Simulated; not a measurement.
# Cadmium, beta-Sn type under revPBE: from relaxation to bulk modulus, part 2 of 2

Aim: take cadmium in the beta-Sn type structure, relax it, solve it on a dense k-mesh, then scale the cell to 7 volumes from 88 to 112 % of the relaxed one and try a fit of the equation of state. Spin polarisation is left out. The k-meshes are 12×12×8 for the relaxation; 21×21×9 for the dense run; 15×15×6 for the volumes.

DFT, revPBE, plane waves (420 eV) with PAW, scalar-relativistic. Earlier steps stand in the parts before.

## 5. At 92 % of the relaxed volume

input.yaml reads:

```yaml
crystal:
  lattice:
    - [-1.9677369161, 1.6532760746, 1.4630210297]
    - [1.6532760746, -1.9677369161, 1.4630210297]
    - [4.4050438843, 4.4050438843, -2.0389566369]
  atoms:
    - { symbol: Cd, position: [0.9585899964, 0.0414100036, 0.0] }
    - { symbol: Cd, position: [0.7914100036, 0.2085899964, 0.5] }
hamiltonian:
  xc: revpbe
  pseudopotentials:
    kind: paw
    paw:
      Cd: "pseudopotentials/Cd.paw"
basis:
  ecutwfc: 420
  fft_grid_basis: typed
kpoints:
  mp_grid: { grid: [15, 15, 6], shift: [0, 0, 0] }
magnetization:
  spin_polarized: false
scf:
  occupations: { method: fermi_dirac, width: 0.1 }
  lower_state_search: "off"
output:
  stress: true
```

Standard output (excerpt; [...] marks lines left out):

```text
Warning: RAYON_NUM_THREADS=2 ignored (pool sized by the plan → 2); use --threads N
[...]
Pseudopotentials: kind: paw
Pseudopotential: Cd, paw, valence charge 20, recommended cutoff 420 eV (normal), <dir>
Functional definition: revPBE
[...]
Crystal: 2 atoms, lattice volume = 44.351 Å³
Basis set: ecut = 420 eV, 835 PW (Γ)
Bands: 24, of which v1, the nominal top of the filled ones, is band 20 counted from 1 (19 counted from 0)
Symmetry: 4 space group operations
Space group: C2/c (ITA 15), of the structure as read, at distance tolerance 3.5e-5 Å
k-points: 368 of 1350
[...]
SCF iter   1: F=—  HF=-16520.600352 eV  |F-HF|=—  |Δ(HF+E_count)|=         —  Δρ=3.27e-3  dr2=3.45e-3  ethr=1.77e-3  ⟨swp⟩=5.7  Hψ=33698  notcnv=0
[...]
SCF iter   6: F=-16520.599980 eV  HF=-16520.599980 eV  |F-HF|=2.71e-9  |Δ(HF+E_count)|=   5.39e-8  Δρ=3.51e-6  dr2=3.81e-9  ethr=2.33e-10  ⟨swp⟩=2.0  Hψ=29898  notcnv=0
[...]
SCF converged after 6 iterations
Free energy (F): -16520.599980 eV
[...]
E sigma→0 (E₀):  -16520.593521 eV
Entropy (-TS):   -0.012918 eV (-6.459 meV/atom)
Fermi energy:    14.280602 eV
[...]
--- Stress (GPa, compression-positive) ---
        3.630295      -1.267996      -0.277282
       -1.267996       3.630295      -0.277282
       -0.277282      -0.277282       4.787765
  P = ⅓ Tr σ = 4.0161 GPa (40.161 kbar)
```

Wall time 8.2 s (2 threads of an Arm CPU, shared host); peak memory 0.51 GiB.

## 6. At 96 % of the relaxed volume

Changes to input.yaml since step 5:

```diff
@@ -2,5 +2,5 @@
   lattice:
-    - [-1.9677369161, 1.6532760746, 1.4630210297]
-    - [1.6532760746, -1.9677369161, 1.4630210297]
-    - [4.4050438843, 4.4050438843, -2.0389566369]
+    - [-1.9958512419, 1.6768974956, 1.4839241543]
+    - [1.6768974956, -1.9958512419, 1.4839241543]
+    - [4.4679815859, 4.4679815859, -2.0680885247]
   atoms:
@@ -26 +26,5 @@
   stress: true
+  write_density: true
+  write_potential: true
+  elf: true
+  volumetric_format: npy
```

Standard output:

```text
Warning: RAYON_NUM_THREADS=2 ignored (pool sized by the plan → 2); use --threads N
[... 8 set-up lines as earlier in the session ...]
Crystal: 2 atoms, lattice volume = 46.279 Å³
Basis set: ecut = 420 eV, 859 PW (Γ)
Bands: 24, of which v1, the nominal top of the filled ones, is band 20 counted from 1 (19 counted from 0)
[... 2 set-up lines as earlier in the session ...]
k-points: 368 of 1350
[... 7 set-up lines as earlier in the session ...]
SCF iter   1: F=—  HF=-16520.634080 eV  |F-HF|=—  |Δ(HF+E_count)|=         —  Δρ=3.18e-3  dr2=3.27e-3  ethr=1.77e-3  ⟨swp⟩=5.6  Hψ=33611  notcnv=0
preconditioner: auto → Kerker (q_TF=auto, 2.663 Å⁻¹)  [metal: Δε(μ)=0.027 eV  Ē_g=13.016 eV  σ=0.100 eV  W_gap=0.07  n_scr=22 (ndim 8)  ℏωp=26.7 eV  f_vac=0.000  D(μ)=0.43/eV (n_scr^D=2)]
SCF iter   2: F=—  HF=-16520.633792 eV  |F-HF|=—  |Δ(HF+E_count)|=   2.88e-4  Δρ=1.19e-3  dr2=4.80e-4  ethr=8.17e-6  ⟨swp⟩=2.6  Hψ=17575  notcnv=0
SCF iter   3: F=—  HF=-16520.633812 eV  |F-HF|=—  |Δ(HF+E_count)|=   2.00e-5  Δρ=4.46e-4  dr2=8.66e-5  ethr=1.20e-6  ⟨swp⟩=2.0  Hψ=13090  notcnv=0
SCF iter   4: F=—  HF=-16520.633838 eV  |F-HF|=—  |Δ(HF+E_count)|=   2.65e-5  Δρ=9.35e-5  dr2=6.18e-6  ethr=2.17e-7  ⟨swp⟩=2.0  Hψ=9575  notcnv=0
SCF iter   5: F=—  HF=-16520.633838 eV  |F-HF|=—  |Δ(HF+E_count)|=   3.95e-7  Δρ=1.84e-5  dr2=1.05e-7  ethr=1.54e-8  ⟨swp⟩=2.0  Hψ=13066  notcnv=0
SCF iter   6: F=-16520.633838 eV  HF=-16520.633838 eV  |F-HF|=4.06e-9  |Δ(HF+E_count)|=   5.72e-8  Δρ=3.83e-6  dr2=6.07e-9  ethr=2.50e-10  ⟨swp⟩=7.3  Hψ=48169  notcnv=0
SCF 1 converged in 6 iterations: F = -16520.633838 eV  dr2 = 6.07e-9
SCF converged after 6 iterations
Free energy (F): -16520.633838 eV
Harris-Foulkes:  -16520.633838 eV  (|F-HF|=4.06e-9)
Internal energy: -16520.619193 eV  (E = F + TS)
E sigma→0 (E₀):  -16520.626515 eV
Entropy (-TS):   -0.014645 eV (-7.322 meV/atom)
Fermi energy:    13.519682 eV
--- Per-component energies (eV) ---
  E_band       = -832.105292
  E_kinetic    = 1008.895276
  E_local      = -6138.067897  (includes V_loc(G=0)·N_el)
  E_nonlocal   = 62.586029
  E_hartree    = 2877.252407
  E_xc         = -354.378531
  E_vxc        = -443.854215  (∫ρ·V_xc dr)
  E_paw        = -8175.773225  (= ΣΔE_a)
  E_vpaw       = -1076.169309  (= ΣTr[D̂ρ^β])
  E_aug_tail   = 0.000028  (compensation charges beyond the density's cutoff)
  E_ewald      = -5800.972320
  E_core_change = -0.160961  (= ΣΔE_core)
  E_smearing   = -0.014645  (= −TS)
  E_closure    = -0.000000  (closes the sum)
  Σ components = -16520.633838   (vs F -16520.633838, Δ=0.00e0)
--- Stress (GPa, compression-positive) ---
        1.538095      -0.612221      -0.130246
       -0.612221       1.538095      -0.130246
       -0.130246      -0.130246       2.083884
  P = ⅓ Tr σ = 1.7200 GPa (17.200 kbar)
--- Band table (eV; the first three rows and the last of 368) ---
  k-point 0: bands = ["-89.5050", "-89.5045", "-50.5639", "-50.5534", "-50.5297", "-50.5297", "-50.5287", "-50.5286", "3.8324", "4.0022", "4.3844", "4.3898", "4.4177", "4.4233", "4.9153", "4.9153", "5.0805", "5.0824", "5.1827", "10.0215", "10.6823", "22.3938", "26.6183", "27.4001"]
  k-point 1: bands = ["-89.5050", "-89.5045", "-50.5632", "-50.5541", "-50.5297", "-50.5296", "-50.5288", "-50.5287", "3.8439", "3.9911", "4.3846", "4.3900", "4.4137", "4.4193", "4.9284", "4.9286", "5.0712", "5.0730", "5.3292", "8.7730", "12.1755", "21.0362", "27.4090", "28.0477"]
  k-point 2: bands = ["-89.5049", "-89.5046", "-50.5613", "-50.5560", "-50.5295", "-50.5294", "-50.5290", "-50.5289", "3.8751", "3.9604", "4.3870", "4.3924", "4.4041", "4.4097", "4.9625", "4.9630", "5.0446", "5.0461", "5.7680", "7.5029", "14.1747", "18.7216", "27.4795", "27.9450"]
  k-point 367: bands = ["-89.5012", "-89.5012", "-50.5762", "-50.5762", "-50.5535", "-50.5535", "-50.5415", "-50.5415", "3.7651", "3.7651", "4.1093", "4.1093", "4.8467", "4.8467", "5.0529", "5.0529", "5.3667", "5.3667", "11.8730", "11.8730", "14.0994", "14.0994", "20.6724", "20.6724"]
```

Run time: 12 s. Hardware: 2 threads of an Arm CPU, shared host; peak memory 0.53 GiB.

Density in a lattice plane of the grid's cell (edges 3.00 and 6.65 Å, at 0.041 of the third edge), which holds Cd.

Values in e/Å³, 12 rows by 6 columns:
```
 5.99  1.02  0.18  0.19  0.91  5.88
 0.33  0.14  0.08  0.10  0.21  0.42
 0.09  0.07  0.06  0.07  0.09  0.10
 0.12  0.08  0.08  0.10  0.15  0.18
 0.38  0.14  0.14  0.39  1.47  1.49
 0.72  0.19  0.27  2.50 11.18  7.03
 0.33  0.15  0.32  2.72  7.52  2.94
 0.12  0.10  0.16  0.45  0.65  0.29
 0.09  0.09  0.10  0.11  0.11  0.10
 0.43  0.32  0.15  0.10  0.11  0.22
 7.77  2.95  0.33  0.16  0.33  2.91
23.96  5.58  0.36  0.22  1.19 14.34
```
Columns run along the first of these edges and rows up along the second, over one cell in 6 and 12 even steps from the bottom left corner. Atoms in the plane (fractional): Cd at (0.96, 0.00).

ELF in the same plane.

Ten even steps from '0' (0.14) to '9' (0.88):
```
7420111357
4200110234
1000100011
0000000000
0000000000
0000000000
0011000000
0011101221
1111013442
1111135653
1110135653
0110134431
0110012210
0000000000
0000000000
0000000000
1100111001
4321111023
7631010246
9631110369
```
Columns run along the first of these edges and rows up along the second, over one cell in 10 and 20 even steps from the bottom left corner. Atoms in the plane (fractional): Cd at (0.96, 0.00).

Both are smooth fields of the valence electrons: close to the nuclei they are not physical.

## 7. At 100 % of the relaxed volume

Changes to input.yaml since step 6:

```diff
@@ -2,5 +2,5 @@
   lattice:
-    - [-1.9958512419, 1.6768974956, 1.4839241543]
-    - [1.6768974956, -1.9958512419, 1.4839241543]
-    - [4.4679815859, 4.4679815859, -2.0680885247]
+    - [-2.0231950677, 1.6998715491, 1.5042544087]
+    - [1.6998715491, -2.0231950677, 1.5042544087]
+    - [4.5291944196, 4.5291944196, -2.0964220254]
   atoms:
@@ -26,5 +26 @@
   stress: true
-  write_density: true
-  write_potential: true
-  elf: true
-  volumetric_format: npy
```

Standard output (excerpt; [...] marks lines left out):

```text
Warning: RAYON_NUM_THREADS=2 ignored (pool sized by the plan → 2); use --threads N
[...]
[... 3 set-up lines as earlier in the session ...]
[...]
Crystal: 2 atoms, lattice volume = 48.207 Å³
Basis set: ecut = 420 eV, 945 PW (Γ)
Bands: 24, of which v1, the nominal top of the filled ones, is band 20 counted from 1 (19 counted from 0)
[... 2 set-up lines as earlier in the session ...]
k-points: 368 of 1350
[...]
SCF iter   1: F=—  HF=-16520.643855 eV  |F-HF|=—  |Δ(HF+E_count)|=         —  Δρ=3.11e-3  dr2=3.16e-3  ethr=1.77e-3  ⟨swp⟩=5.6  Hψ=33584  notcnv=0
[...]
SCF iter   6: F=-16520.643735 eV  HF=-16520.643735 eV  |F-HF|=5.14e-9  |Δ(HF+E_count)|=   6.27e-8  Δρ=4.46e-6  dr2=1.01e-8  ethr=2.50e-10  ⟨swp⟩=3.9  Hψ=25816  notcnv=0
[...]
SCF converged after 6 iterations
Free energy (F): -16520.643735 eV
[...]
E sigma→0 (E₀):  -16520.635325 eV
Entropy (-TS):   -0.016820 eV (-8.410 meV/atom)
Fermi energy:    12.819319 eV
[...]
--- Stress (GPa, compression-positive) ---
       -0.031299      -0.149462      -0.029043
       -0.149462      -0.031299      -0.029043
       -0.029043      -0.029043       0.090538
  P = ⅓ Tr σ = 0.0093 GPa (0.093 kbar)
```

Run time: 8.8 s. Hardware: 2 threads of an Arm CPU, shared host; peak memory 0.54 GiB.

## 8. At 104 % of the relaxed volume

Changes to input.yaml since step 7:

```diff
@@ -2,5 +2,5 @@
   lattice:
-    - [-2.0231950677, 1.6998715491, 1.5042544087]
-    - [1.6998715491, -2.0231950677, 1.5042544087]
-    - [4.5291944196, 4.5291944196, -2.0964220254]
+    - [-2.0498191086, 1.7222408452, 1.5240495]
+    - [1.7222408452, -2.0498191086, 1.5240495]
+    - [4.588795918, 4.588795918, -2.1240096894]
   atoms:
```

Standard output (excerpt; [...] marks lines left out):

```text
Warning: RAYON_NUM_THREADS=2 ignored (pool sized by the plan → 2); use --threads N
[...]
[... 3 set-up lines as earlier in the session ...]
[...]
Crystal: 2 atoms, lattice volume = 50.136 Å³
Basis set: ecut = 420 eV, 989 PW (Γ)
Bands: 24, of which v1, the nominal top of the filled ones, is band 20 counted from 1 (19 counted from 0)
[... 1 set-up line as earlier in the session ...]
Space group: C2/c (ITA 15), of the structure as read, at distance tolerance 3.7e-5 Å
k-points: 368 of 1350
[...]
SCF iter   1: F=—  HF=-16520.635933 eV  |F-HF|=—  |Δ(HF+E_count)|=         —  Δρ=3.07e-3  dr2=3.16e-3  ethr=1.77e-3  ⟨swp⟩=5.6  Hψ=33565  notcnv=0
[...]
SCF iter   6: F=-16520.635917 eV  HF=-16520.635917 eV  |F-HF|=6.12e-9  |Δ(HF+E_count)|=   7.20e-8  Δρ=5.04e-6  dr2=1.47e-8  ethr=2.50e-10  ⟨swp⟩=3.9  Hψ=25908  notcnv=0
[...]
SCF converged after 6 iterations
Free energy (F): -16520.635917 eV
[...]
E sigma→0 (E₀):  -16520.626347 eV
Entropy (-TS):   -0.019140 eV (-9.570 meV/atom)
Fermi energy:    12.171644 eV
[...]
--- Stress (GPa, compression-positive) ---
       -1.189438       0.157864       0.035417
        0.157864      -1.189438       0.035417
        0.035417       0.035417      -1.348878
  P = ⅓ Tr σ = -1.2426 GPa (-12.426 kbar)
```

Run time: 9.1 s. Hardware: 2 threads of an Arm CPU, shared host; peak memory 0.55 GiB.

## 9. At 108 % of the relaxed volume

Changes to input.yaml since step 8:

```diff
@@ -2,5 +2,5 @@
   lattice:
-    - [-2.0498191086, 1.7222408452, 1.5240495]
-    - [1.7222408452, -2.0498191086, 1.5240495]
-    - [4.588795918, 4.588795918, -2.1240096894]
+    - [-2.0757689408, 1.7440436768, 1.543343314]
+    - [1.7440436768, -2.0757689408, 1.543343314]
+    - [4.6468881092, 4.6468881092, -2.1508987425]
   atoms:
@@ -26 +26,5 @@
   stress: true
+  write_density: true
+  write_potential: true
+  elf: true
+  volumetric_format: npy
```

Standard output (excerpt; [...] marks lines left out):

```text
Warning: RAYON_NUM_THREADS=2 ignored (pool sized by the plan → 2); use --threads N
[...]
[... 3 set-up lines as earlier in the session ...]
[...]
Crystal: 2 atoms, lattice volume = 52.064 Å³
Basis set: ecut = 420 eV, 1017 PW (Γ)
Bands: 24, of which v1, the nominal top of the filled ones, is band 20 counted from 1 (19 counted from 0)
[... 2 set-up lines as earlier in the session ...]
k-points: 368 of 1350
[...]
SCF iter   1: F=—  HF=-16520.615175 eV  |F-HF|=—  |Δ(HF+E_count)|=         —  Δρ=3.05e-3  dr2=3.21e-3  ethr=1.77e-3  ⟨swp⟩=5.7  Hψ=33586  notcnv=0
[...]
SCF iter   6: F=-16520.615251 eV  HF=-16520.615251 eV  |F-HF|=7.02e-9  |Δ(HF+E_count)|=   8.78e-8  Δρ=5.45e-6  dr2=1.90e-8  ethr=2.50e-10  ⟨swp⟩=7.8  Hψ=50039  notcnv=0
[...]
SCF converged after 6 iterations
Free energy (F): -16520.615251 eV
[...]
E sigma→0 (E₀):  -16520.604630 eV
Entropy (-TS):   -0.021241 eV (-10.621 meV/atom)
Fermi energy:    11.571698 eV
[...]
--- Stress (GPa, compression-positive) ---
       -2.025993       0.350578       0.074392
        0.350578      -2.025993       0.074392
        0.074392       0.074392      -2.372331
  P = ⅓ Tr σ = -2.1414 GPa (-21.414 kbar)
--- Band table (eV; the first three rows and the last of 368) ---
  k-point 0: bands = ["-91.2708", "-91.2706", "-52.3336", "-52.3277", "-52.3052", "-52.3052", "-52.3047", "-52.3046", "2.2903", "2.4012", "2.6824", "2.6867", "2.7072", "2.7116", "3.0906", "3.0907", "3.2173", "3.2188", "3.9698", "8.0903", "9.2425", "19.8945", "23.6819", "25.0590"]
[...]
```

Run time: 13 s. Hardware: 2 threads of an Arm CPU, shared host; peak memory 0.57 GiB.

## 10. At 112 % of the relaxed volume

Changes to input.yaml since step 9:

```diff
@@ -2,5 +2,5 @@
   lattice:
-    - [-2.0757689408, 1.7440436768, 1.543343314]
-    - [1.7440436768, -2.0757689408, 1.543343314]
-    - [4.6468881092, 4.6468881092, -2.1508987425]
+    - [-2.1010856912, 1.7653145985, 1.562166429]
+    - [1.7653145985, -2.1010856912, 1.562166429]
+    - [4.703563062, 4.703563062, -2.1771318003]
   atoms:
@@ -26,5 +26 @@
   stress: true
-  write_density: true
-  write_potential: true
-  elf: true
-  volumetric_format: npy
```

Standard output (excerpt; [...] marks lines left out):

```text
Warning: RAYON_NUM_THREADS=2 ignored (pool sized by the plan → 2); use --threads N
[...]
[... 3 set-up lines as earlier in the session ...]
[...]
Crystal: 2 atoms, lattice volume = 53.992 Å³
Basis set: ecut = 420 eV, 1053 PW (Γ)
Bands: 24, of which v1, the nominal top of the filled ones, is band 20 counted from 1 (19 counted from 0)
[... 1 set-up line as earlier in the session ...]
Space group: C2/c (ITA 15), of the structure as read, at distance tolerance 3.8e-5 Å
k-points: 368 of 1350
[...]
SCF iter   1: F=—  HF=-16520.585349 eV  |F-HF|=—  |Δ(HF+E_count)|=         —  Δρ=3.01e-3  dr2=3.28e-3  ethr=1.77e-3  ⟨swp⟩=5.7  Hψ=33484  notcnv=0
[...]
SCF iter   6: F=-16520.585461 eV  HF=-16520.585461 eV  |F-HF|=8.61e-9  |Δ(HF+E_count)|=   1.14e-7  Δρ=5.87e-6  dr2=2.35e-8  ethr=2.50e-10  ⟨swp⟩=4.0  Hψ=26208  notcnv=0
[...]
SCF converged after 6 iterations
Free energy (F): -16520.585461 eV
[...]
E sigma→0 (E₀):  -16520.573944 eV
Entropy (-TS):   -0.023034 eV (-11.517 meV/atom)
Fermi energy:    11.015047 eV
[...]
--- Stress (GPa, compression-positive) ---
       -2.614571       0.463812       0.097492
        0.463812      -2.614571       0.097492
        0.097492       0.097492      -3.082156
  P = ⅓ Tr σ = -2.7704 GPa (-27.704 kbar)
```

Wall time 9.2 s (2 threads of an Arm CPU, shared host); peak memory 0.56 GiB.

## 11. Energy and pressure against volume

All volumes keep the relaxed shape and fractional coordinates.

```
V (Å³/atom)  E − E₀ (meV/atom)  P from the stress (GPa)  P from the fit (GPa)
     21.211               53.5                     7.06                  7.07
     22.175               20.9                     4.02                  3.94
     23.140                4.4                     1.72                  1.63
     24.104                0.0                     0.01                 -0.08
     25.068                4.5                    -1.24                 -1.33
     26.032               15.3                    -2.14                 -2.22
     26.996               30.7                    -2.77                 -2.86
```

Fit (Birch-Murnaghan, third order): V₀ = 24.052 Å³/atom, B₀ = 37 GPa, B₀′ = 6.8, largest residual 0.06 meV/atom.

The fit is made to E(σ → 0), while the stress belongs to the free energy F; that is one source of the offset between the two pressures.

## 12. Summary of results

What follows sums up all 2 parts.

| quantity | value |
| --- | --- |
| space group (spins left aside) | P6_3/mmc (No. 194) |
| conventional cell | a = 3.041 Å, c = 6.018 Å (c/a = 1.979) |
| volume | 24.104 Å³/atom |
| shortest distance | 3.041 Å |
| gap on the mesh | none (levels filled in part) |
| relative to hcp | -2 meV/atom |
| V₀, B₀, B₀′ | 24.052 Å³/atom, 37 GPa, 6.8 |

The relaxation enlarged the cell by 6.3 % in volume. The cell has left its prototype: it ends as hcp. What follows belongs to that structure, not to the type named at the start. The mesh has less symmetry than the lattice, which may have let the distortion in. Against the reference form of cadmium (hcp, computed apart with the same settings) it stands 2 meV/atom lower, within what mesh and smearing can decide. Levels at the Fermi energy are filled in part, as in a metal. B₀ comes out at 37 GPa; letting shape and positions relax at each volume could only lower it.
